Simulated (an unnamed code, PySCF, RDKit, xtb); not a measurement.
# GeH3OF: from the formula to a structure

Task: start from the formula GeH3OF, draw up candidate structures, narrow them down in stages, and characterise the one that lies lowest at 298.15 K.

Plan: many cheap relaxations first (GFN2-xTB), then density-functional screening, relaxation at B3LYP-D3(BJ)/6-311G**, vibrations and a final energy. The numbers are computed, not measured.

**1. Candidates**

A program enumerates the bonding patterns with one Lewis structure each (two rings at most, one unusual centre or charged pair), with their diastereomers. O–O, O–halogen and N–halogen bonds and N–N–N chains are not drawn. That gives 2 candidates.

```csv
label,SMILES,spin
c133,[OH2+][GeH-][F],singlet
c249,[OH][GeH2][F],singlet
```

Candidates are built by distance geometry, with a force field where one applies, in up to four conformers (letters a to d). 5 starts with atoms placed at random are added, to find patterns that the rules miss.

**2. Cheap relaxation of all starts**

All 7 starts are relaxed the same way. One of them, c514 (atoms placed at random), in full:

The input, start.xyz:

```xyz
6
c514
F     -0.287720    -0.405390     1.912450
Ge    -0.217380     0.168050    -0.166530
O     -0.170580     1.681160     1.249350
H     -0.512040    -1.326750    -0.634410
H      1.138790     1.046130     0.835300
H     -1.272140     0.121130    -1.272240
```

The run is started by

```console
$ xtb start.xyz --gfn 2 --opt
```

Standard output, shortened:

```text
* xtb version 6.7.1
[...]
          :  # basis functions                  21          :
[...]
          :  # electrons                        20          :
[...]
          :  Hamiltonian                  GFN2-xTB          :
[...]
          :  net charge                          0          :
          :  unpaired electrons                  0          :
[...]
   *** convergence criteria satisfied after 26 iterations ***
[...]
   *** GEOMETRY OPTIMIZATION CONVERGED AFTER 18 ITERATIONS ***
[...]
   *** convergence criteria satisfied after 3 iterations ***
[...]
         ::                     SUMMARY                     ::
         :::::::::::::::::::::::::::::::::::::::::::::::::::::
         :: total energy             -12.322291198662 Eh    ::
         :: gradient norm              0.000733857564 Eh/a0 ::
         :: HOMO-LUMO gap              8.107122006444 eV    ::
         ::.................................................::
         :: SCC energy               -12.361806591516 Eh    ::
         :: -> isotropic ES            0.028435649253 Eh    ::
         :: -> anisotropic ES         -0.000140519768 Eh    ::
         :: -> anisotropic XC         -0.000688709221 Eh    ::
         :: -> dispersion             -0.001949433289 Eh    ::
         :: repulsion energy           0.039515392854 Eh    ::
         :: add. restraining           0.000000000000 Eh    ::
         :: total charge              -0.000000000000 e     ::
         :::::::::::::::::::::::::::::::::::::::::::::::::::::
[...]
        10        2.0000           -0.4496514             -12.2356 (HOMO)
        11                         -0.1517201              -4.1285 (LUMO)
[...]
     #   Z          covCN         q      C6AA      α(0)
     1   9 F        0.715    -0.284    12.154     4.117
     2  32 Ge       3.381     0.321   173.407    24.062
     3   8 O        1.588    -0.435    21.573     6.268
     4   1 H        0.938     0.027     2.634     2.537
     5   1 H        0.811     0.332     0.632     1.248
     6   1 H        0.940     0.040     2.450     2.447
[...]
     #   Z sym  total        # sym  WBO       # sym  WBO       # sym  WBO
 ---------------------------------------------------------------------------
     1   9 F    1.205 --     2 Ge   1.074
     2  32 Ge   3.913 --     3 O    1.224     1 F    1.074     6 H    0.799
                             4 H    0.790
     3   8 O    2.242 --     2 Ge   1.224     5 H    0.859
     4   1 H    0.999 --     2 Ge   0.790     6 H    0.104
     5   1 H    0.890 --     3 O    0.859
     6   1 H    0.998 --     2 Ge   0.799     4 H    0.104
 ---------------------------------------------------------------------------
[...]
molecular dipole:
                 x           y           z       tot (Debye)
 q only:        0.355       0.057      -0.553
   full:        0.455       0.071      -0.566       1.855
molecular quadrupole (traceless):
[...]
          | TOTAL ENERGY              -12.322291198662 Eh   |
          | GRADIENT NORM               0.000733857564 Eh/α |
          | HOMO-LUMO GAP               8.107122006444 eV   |
           -------------------------------------------------
[...]
```

**3. What the search left**

7 of the 7 relaxations converged; 3 ended on a minimum already found. 4 distinct structures remain:

```csv
label,start,SMILES after,spin,energy (kcal/mol),note
c480,random,[H][H].[OH][Ge][F] ‡,singlet,-18.3,fell apart
c768,random and drawn,[F][GeH].[OH2] ‡,singlet,-2.4,fell apart
c249a,drawn and random,[OH][GeH2][F],singlet,0.0,
c888,random,[FH].[OH][GeH] ‡,singlet,21.5,fell apart
```

‡ marks the bonded skeleton alone, with all bonds drawn single: no Lewis structure was assigned that passes a check against the bond lengths.

**4. Second filter: single points**

A choice of the minima (the low ones first, few conformers of a pattern, up to a cap) and the lowest that fell apart get a single point at r2SCAN-D4/def2-SVP on the tight-binding geometry, and one at HF/STO-3G for comparison. The lowest singlets are also tried as triplets at the same geometry (label ending in t). The first, c249a:

The input, input.yaml:

```yaml
crystal:
  periodic: [false, false, false]
  atoms:
    - {symbol: F, position_ang: [-2.507569, -0.442741, -2.694885]}
    - {symbol: Ge, position_ang: [-1.115550, -0.373932, -1.637993]}
    - {symbol: O, position_ang: [-1.593476, -1.267157, -0.251179]}
    - {symbol: H, position_ang: [-2.156246, -2.029494, -0.380905]}
    - {symbol: H, position_ang: [-0.039604, -1.036810, -2.442816]}
    - {symbol: H, position_ang: [-0.965247, 1.045388, -1.216813]}
basis:
  gaussian:
    orbitals: def2-SVP
scf:
  lower_state_search: "off"
hamiltonian:
  xc: r2scan
  dispersion: d4
```

The run is started by

```console
$ dft run input.yaml --threads 2 --pin off --max-ram 4350MiB --events-out events.jsonl --progress --plain --runs-dir runs
```

Standard output, shortened:

```text
Warning: RAYON_NUM_THREADS=2 ignored (pool sized by the plan → 2); use --threads N
Functional definition: r2SCAN
  name "r2SCAN"
[...]
816 factors; their error is unknown
[...]
mean field -61319.04817132 eV, -2253.4334567524 hartree, gradient 1.6e-6 eV, S^2 0.000000; 0 other end points of the search recorded, 0 dependent functions left out
reference -61319.04817939 eV, -2253.4334570489 hartree; 26, 26 occupied and 49, 49 virtual orbitals, 816 factors
Total energy: -61319.06543364 eV, -2253.4340911308 hartree
Checks for a lower state left out: stability, starts, cluster_reference, orbital_swaps, neighbouring_geometries, increment
```

It took 1.5 s on 2 threads of Intel Xeon at 2.50GHz (Skylake/Cascade Lake), shared host.

Relative energies in kcal/mol, each column from its lowest structure that stays in one piece:

```csv
label,SMILES,spin,GFN2-xTB,HF/STO-3G,r2SCAN-D4/def2-SVP
c249a,[OH][GeH2][F],singlet,0.0,0.0,0.0
c480,[H][H].[OH][Ge][F] ‡,singlet,-18.3,54.8,15.2
c249at,[OH][GeH2][F],triplet,–,–,165.1
```

‡ marks the bonded skeleton alone, with all bonds drawn single: no Lewis structure was assigned that passes a check against the bond lengths.

**5. Relaxing the best candidates**

2 candidates are relaxed at B3LYP-D3(BJ)/6-311G** (chosen among the lowest in one piece, with other spins of them). The first, c249a:

input.yaml, as its differences from that of step 4:

```diff
@@ -10,8 +10,5 @@
 basis:
-  gaussian:
-    orbitals: def2-SVP
-scf:
-  lower_state_search: "off"
-hamiltonian:
-  xc: r2scan
-  dispersion: d4
+  gaussian: {orbitals: 6-311G_st__st_.json}
+hamiltonian: {xc: {name: B3LYP}, dispersion: d3bj}
+scf: {lower_state_search: off}
+relax: {f_tol: 0.003}
```

The basis set 6-311G** is read from a file made from the Basis Set Exchange's data (not shown).

The run is started by

```console
$ dft run input.yaml --threads 2 --pin off --max-ram 4350MiB --events-out events.jsonl --progress --plain --runs-dir runs
```

Standard output, shortened:

```text
Warning: RAYON_NUM_THREADS=2 ignored (pool sized by the plan → 2); use --threads N
[...]
Functional definition: B3LYP
  name "B3LYP"
[...]
914 factors; integrals over basis functions are off by at most 5.6e-4 eV
[...]
mean field -61333.96700283 eV, -2253.9817136981 hartree, gradient 7.0e-6 eV, S^2 0.000000; 0 other end points of the search recorded, 0 dependent functions left out
[...]
reference -61333.96723279 eV, -2253.9817221488 hartree; 26, 26 occupied and 72, 72 virtual orbitals, 914 factors
relax step   1: F+E_penalty+E_count = -61334.10107969 eV  Δ(F+E_penalty+E_count) = +0.000e0 eV  max|allowed force component| = 1.595e0 eV/Å  Δτ_max = 0.0000 Å  (13 SCF iters, accepted)
[...]
relax step   3: F+E_penalty+E_count = -61334.20124769 eV  Δ(F+E_penalty+E_count) = -1.781e-2 eV  max|allowed force component| = 1.532e-1 eV/Å  Δτ_max = 0.0519 Å  (20 SCF iters, accepted)
[...]
relax step   9: F+E_penalty+E_count = -61334.21208672 eV  Δ(F+E_penalty+E_count) = -1.688e-6 eV  max|allowed force component| = 4.298e-4 eV/Å  Δτ_max = 0.0013 Å  (13 SCF iters, accepted)
Total energy: -61334.21231824 eV, -2253.9907288730 hartree
Atom 0 at    -2.532144    -0.329377    -2.801767 Å, force    -0.000202    -0.000077    -0.000045 eV/Å
Atom 1 at    -1.191937    -0.363302    -1.661025 Å, force     0.000299     0.000144     0.000016 eV/Å
Atom 2 at    -1.735268    -1.217749    -0.202302 Å, force    -0.000091    -0.000430     0.000004 eV/Å
Atom 3 at    -1.934521    -2.147796    -0.348590 Å, force    -0.000122     0.000233     0.000129 eV/Å
Atom 4 at    -0.072816    -1.114562    -2.391263 Å, force     0.000092     0.000067    -0.000060 eV/Å
Atom 5 at    -0.911005     1.068041    -1.219643 Å, force     0.000025     0.000062    -0.000044 eV/Å
Dipole moment:     0.384369    -0.190211     0.039518 e Å
Checks for a lower state left out: stability, starts, cluster_reference, orbital_swaps, neighbouring_geometries, increment
```

It took 27 s on 2 threads of Intel Xeon at 2.50GHz (Skylake/Cascade Lake), shared host.

Energy change by step (eV): 0.0000, -0.0824, -0.1002, -0.1049, -0.1079, -0.1102, -0.1110, -0.1110, -0.1110.

After the run. Bond lengths: F1–Ge2 1.760 Å, Ge2–O3 1.776 Å, O3–H4 0.962 Å, Ge2–H5 1.533 Å, Ge2–H6 1.524 Å. Angles: F1–Ge2–O3 108.0°, F1–Ge2–H5 104.9°, F1–Ge2–H6 108.1°, O3–Ge2–H5 112.3°, O3–Ge2–H6 105.7°, Ge2–O3–H4 113.8°, H5–Ge2–H6 117.6°.

**6. After refinement**

```csv
label,spin,r2SCAN-D4/def2-SVP (kcal/mol),"B3LYP-D3(BJ)/6-311G**, relaxed (kcal/mol)",time,note
c249a,singlet,0.0,0.0,27 s,
c249at,triplet,165.1,85.6,4.7 min,fell apart ([H].[OH][GeH][F])
```

c249a: Bond lengths: F1–Ge2 1.760 Å, Ge2–O3 1.776 Å, O3–H4 0.962 Å, Ge2–H5 1.533 Å, Ge2–H6 1.524 Å. Angles: F1–Ge2–O3 108.0°, F1–Ge2–H5 104.9°, F1–Ge2–H6 108.1°, O3–Ge2–H5 112.3°, O3–Ge2–H6 105.7°, Ge2–O3–H4 113.8°, H5–Ge2–H6 117.6°.

c249at: Bond lengths: F1–Ge2 1.775 Å, Ge2–O3 1.790 Å, O3–H4 0.964 Å, Ge2–H6 1.565 Å. Angles: F1–Ge2–O3 105.8°, F1–Ge2–H6 107.1°, O3–Ge2–H6 104.6°, Ge2–O3–H4 113.9°.

**7. Harmonic analysis of the finalists**

The lowest few in one piece go on as finalists (c249at drops out). Harmonic vibrations at B3LYP-D3(BJ)/6-311G** test each finalist and give the zero-point energy and the thermal terms. The first, c249a:

The input, input.yaml:

```yaml
crystal:
  periodic: [false, false, false]
  atoms:
    - {symbol: F, position_ang: [-2.532144, -0.329377, -2.801767]}
    - {symbol: Ge, position_ang: [-1.191937, -0.363302, -1.661025]}
    - {symbol: O, position_ang: [-1.735268, -1.217749, -0.202302]}
    - {symbol: H, position_ang: [-1.934521, -2.147796, -0.348590]}
    - {symbol: H, position_ang: [-0.072816, -1.114562, -2.391263]}
    - {symbol: H, position_ang: [-0.911005, 1.068041, -1.219643]}
basis:
  gaussian:
    orbitals: 6-311G_st__st_.json
hamiltonian:
  xc: {name: B3LYP}
  dispersion: d3bj
scf:
  lower_state_search: off
phonons: {}
```

The basis set 6-311G** is read from a file made from the Basis Set Exchange's data (not shown).

The run is started by

```console
$ dft run input.yaml --threads 2 --pin off --max-ram 4350MiB --events-out events.jsonl --progress --plain --runs-dir runs
```

Standard output, shortened:

```text
Warning: RAYON_NUM_THREADS=2 ignored (pool sized by the plan → 2); use --threads N
Functional definition: B3LYP
  name "B3LYP"
[...]
913 factors; integrals over basis functions are off by at most 5.1e-4 eV
[...]
mean field -61334.07965623 eV, -2253.9858536340 hartree, gradient 1.6e-6 eV, S^2 0.000000; 0 other end points of the search recorded, 0 dependent functions left out
[...]
reference -61334.07988776 eV, -2253.9858621427 hartree; 26, 26 occupied and 72, 72 virtual orbitals, 913 factors
[...]
913 factors; integrals over basis functions are off by at most 5.1e-4 eV
mean field -61334.07959314 eV, -2253.9858513156 hartree, gradient 2.6e-6 eV, S^2 0.000000; 0 other end points of the search recorded, 0 dependent functions left out
[...]
reference -61334.07982464 eV, -2253.9858598231 hartree; 26, 26 occupied and 72, 72 virtual orbitals, 913 factors
[...]
reference -61334.07987624 eV, -2253.9858617192 hartree; 26, 26 occupied and 72, 72 virtual orbitals, 913 factors
Total energy: -61334.21231129 eV, -2253.9907286176 hartree
Atom 0 at    -2.532144    -0.329377    -2.801767 Å, force    -0.000203     0.000008    -0.000128 eV/Å
Atom 1 at    -1.191937    -0.363302    -1.661025 Å, force     0.000277    -0.000001     0.000073 eV/Å
Atom 2 at    -1.735268    -1.217749    -0.202302 Å, force    -0.000014    -0.000371     0.000034 eV/Å
Atom 3 at    -1.934521    -2.147796    -0.348590 Å, force    -0.000128     0.000206     0.000132 eV/Å
Atom 4 at    -0.072816    -1.114562    -2.391263 Å, force     0.000086     0.000071    -0.000062 eV/Å
Atom 5 at    -0.911005     1.068041    -1.219643 Å, force    -0.000019     0.000087    -0.000049 eV/Å
Dipole moment:     0.384369    -0.190210     0.039517 e Å
Vibrations: 204.60 276.80 557.99 660.29 671.33 709.39 816.92 849.04 929.97 2152.43 2205.59 3857.39 cm⁻¹, zero-point energy 0.861178 eV
Checks for a lower state left out: stability, starts, cluster_reference, orbital_swaps, neighbouring_geometries, increment
```

Run time: 92 s. Hardware: 2 threads of Intel Xeon at 2.50GHz (Skylake/Cascade Lake), shared host.

**8. Zero-point energy and free-energy terms**

At 298.15 K and 1 atm, ideal gas, rigid rotor and harmonic oscillator:

```csv
label,SMILES,spin,point group,lowest mode (cm⁻¹),zero-point (kcal/mol),G − E (kcal/mol)
c249a,[OH][GeH2][F],singlet,C1,205,19.9,2.1
```

Chiral structures get −RT ln 2 for their mirror image.

**9. The final energy**

Single points at CCSD(T)/def2-TZVPP on the refined geometries decide the order.

c249a, CCSD(T)/def2-TZVPP:

input.yaml, as its differences from that of step 7:

```diff
@@ -11,8 +11,5 @@
   gaussian:
-    orbitals: 6-311G_st__st_.json
-hamiltonian:
-  xc: {name: B3LYP}
-  dispersion: d3bj
-scf:
-  lower_state_search: off
-phonons: {}
+    orbitals: def2-TZVPP
+correlation:
+  method: ccsd_t
+  frozen_orbitals: {O: 1, F: 1, Ge: 9, H: 0}
```

The run is started by

```console
$ dft run input.yaml --threads 2 --pin off --max-ram 4350MiB --events-out events.jsonl --progress --plain --runs-dir runs
```

Standard output, shortened:

```text
Warning: RAYON_NUM_THREADS=2 ignored (pool sized by the plan → 2); use --threads N
Functional definition: HF
  name "HF"
[...]
959 factors; integrals over basis functions are off by at most 6.3e-4 eV
[...]
mean field -61268.04116636 eV, -2251.5589838938 hartree, gradient 2.9e-6 eV, S^2 0.000000; 0 other end points of the search recorded, 0 dependent functions left out
11 core orbitals not correlated: weight in the atoms' cores, before any rotation towards them, 1.000 or more for the frozen orbitals, at most 0.000 for the correlated occupied ones
reference -61268.04116636 eV, -2251.5589838938 hartree; 15, 15 occupied and 126, 126 virtual orbitals, 959 factors
second order -20.49262603 eV of doubles, -0.00000000 eV of singles
cycle   1  -20.05943848 eV  change    4.3e-1 eV  update   1.0e-1
[...]
cycle   9  -20.68059962 eV  change   -8.3e-6 eV  update   1.7e-5
perturbative correction -0.66767785 eV, -0.0245367083 hartree
Total energy: -61289.38944383 eV, -2252.3435186205 hartree
```

Wall time 46 s (2 threads of Intel Xeon at 2.50GHz (Skylake/Cascade Lake), shared host); peak memory 1.1 GiB.

**10. Free energies and the winner**

Energies in kcal/mol from c249a; G adds the thermal terms to the CCSD(T)/def2-TZVPP energy. The columns left of the relaxed level are at the tight-binding geometries.

```csv
label,SMILES,spin,GFN2-xTB,HF/STO-3G,r2SCAN-D4/def2-SVP,B3LYP-D3(BJ)/6-311G**,HF/def2-TZVPP,MP2/def2-TZVPP,CCSD(T)/def2-TZVPP,G,share at equilibrium,T1
c249a,[OH][GeH2][F],singlet,0.0,0.0,0.0,0.0,0.0,0.0,0.0,0.0,100.0 %,0.012
```

Lowest found: c249a, `[OH][GeH2][F]`, a singlet of point group C1. Bond lengths: F1–Ge2 1.760 Å, Ge2–O3 1.776 Å, O3–H4 0.962 Å, Ge2–H5 1.533 Å, Ge2–H6 1.524 Å. Angles: F1–Ge2–O3 108.0°, F1–Ge2–H5 104.9°, F1–Ge2–H6 108.1°, O3–Ge2–H5 112.3°, O3–Ge2–H6 105.7°, Ge2–O3–H4 113.8°, H5–Ge2–H6 117.6°.

```xyz
6

F    -2.5321   -0.3294   -2.8018
Ge   -1.1919   -0.3633   -1.6610
O    -1.7353   -1.2177   -0.2023
H    -1.9345   -2.1478   -0.3486
H    -0.0728   -1.1146   -2.3913
H    -0.9110    1.0680   -1.2196
```

**11. Density, orbitals and dipole (PBE0/def2-TZVPD)**

input.yaml, as its differences from that of step 9:

```diff
@@ -10,6 +10,6 @@
 basis:
-  gaussian:
-    orbitals: def2-TZVPP
-correlation:
-  method: ccsd_t
-  frozen_orbitals: {O: 1, F: 1, Ge: 9, H: 0}
+  gaussian: {orbitals: def2-TZVPD}
+total_charge: 0
+magnetization: {spin_polarized: false}
+hamiltonian: {xc: {name: PBE0}}
+output: {forces: true, orbitals: {seedname: orbitals}}
```

The run is started by

```console
$ dft run input.yaml --threads 2 --pin off --max-ram 4350MiB --events-out events.jsonl --progress --plain --runs-dir runs
```

Standard output, shortened:

```text
Warning: RAYON_NUM_THREADS=2 ignored (pool sized by the plan → 2); use --threads N
Functional definition: PBE0
  name "PBE0"
[...]
960 factors; their error is unknown
[...]
mean field -61322.86360989 eV, -2253.5736715336 hartree, gradient 2.4e-5 eV, S^2 0.000000; 0 other end points of the search recorded, 0 dependent functions left out
[...]
reference -61322.86364916 eV, -2253.5736729768 hartree; 26, 26 occupied and 135, 135 virtual orbitals, 960 factors
Total energy: -61322.86364916 eV, -2253.5736729768 hartree
Atom 0 at    -2.532144    -0.329377    -2.801767 Å, force     0.415087    -0.008384     0.374617 eV/Å
Atom 1 at    -1.191937    -0.363302    -1.661025 Å, force    -0.491009    -0.187897    -0.025262 eV/Å
Atom 2 at    -1.735268    -1.217749    -0.202302 Å, force     0.075317     0.089907    -0.335343 eV/Å
Atom 3 at    -1.934521    -2.147796    -0.348590 Å, force     0.027102     0.090717     0.000643 eV/Å
Atom 4 at    -0.072816    -1.114562    -2.391263 Å, force    -0.009834    -0.017325    -0.004520 eV/Å
Atom 5 at    -0.911005     1.068041    -1.219643 Å, force    -0.016664     0.032982    -0.010135 eV/Å
Dipole moment:     0.392944    -0.153233     0.039525 e Å
```

Wall time 5.7 s (2 threads of Intel Xeon at 2.50GHz (Skylake/Cascade Lake), shared host).

**12. Frequencies after a tight-binding relaxation (GFN2-xTB)**

The input, start.xyz:

```xyz
6
c249a
F     -2.532144    -0.329377    -2.801767
Ge    -1.191937    -0.363302    -1.661025
O     -1.735268    -1.217749    -0.202302
H     -1.934521    -2.147796    -0.348590
H     -0.072816    -1.114562    -2.391263
H     -0.911005     1.068041    -1.219643
```

The run is started by

```console
$ xtb start.xyz --gfn 2 --ohess tight
```

Standard output, shortened:

```text
* xtb version 6.7.1
[...]
          :  # basis functions                  21          :
[...]
          :  # electrons                        20          :
[...]
          :  Hamiltonian                  GFN2-xTB          :
[...]
          :  net charge                          0          :
          :  unpaired electrons                  0          :
[...]
   *** convergence criteria satisfied after 12 iterations ***
[...]
   *** GEOMETRY OPTIMIZATION CONVERGED AFTER 15 ITERATIONS ***
[...]
   *** convergence criteria satisfied after 3 iterations ***
[...]
         ::                     SUMMARY                     ::
         :::::::::::::::::::::::::::::::::::::::::::::::::::::
         :: total energy             -12.322306373506 Eh    ::
         :: gradient norm              0.000094674450 Eh/a0 ::
         :: HOMO-LUMO gap              8.060748522069 eV    ::
         ::.................................................::
         :: SCC energy               -12.361707804724 Eh    ::
         :: -> isotropic ES            0.028403895613 Eh    ::
         :: -> anisotropic ES         -0.000236000382 Eh    ::
         :: -> anisotropic XC         -0.000696121488 Eh    ::
         :: -> dispersion             -0.001949746783 Eh    ::
         :: repulsion energy           0.039401431217 Eh    ::
         :: add. restraining           0.000000000000 Eh    ::
         :: total charge              -0.000000000000 e     ::
         :::::::::::::::::::::::::::::::::::::::::::::::::::::
[...]
        10        2.0000           -0.4491313             -12.2215 (HOMO)
        11                         -0.1529042              -4.1607 (LUMO)
[...]
     #   Z          covCN         q      C6AA      α(0)
     1   9 F        0.715    -0.285    12.163     4.118
     2  32 Ge       3.382     0.321   173.370    24.058
     3   8 O        1.588    -0.435    21.589     6.270
     4   1 H        0.812     0.333     0.629     1.245
     5   1 H        0.938     0.027     2.623     2.532
     6   1 H        0.940     0.039     2.459     2.452
[...]
          | TOTAL ENERGY              -12.322306373506 Eh   |
          | TOTAL ENTHALPY            -12.288140213318 Eh   |
          | TOTAL FREE ENERGY         -12.322324037271 Eh   |
          | GRADIENT NORM               0.000094670065 Eh/α |
[...]
```

(Part 1 of 2 ends here.)
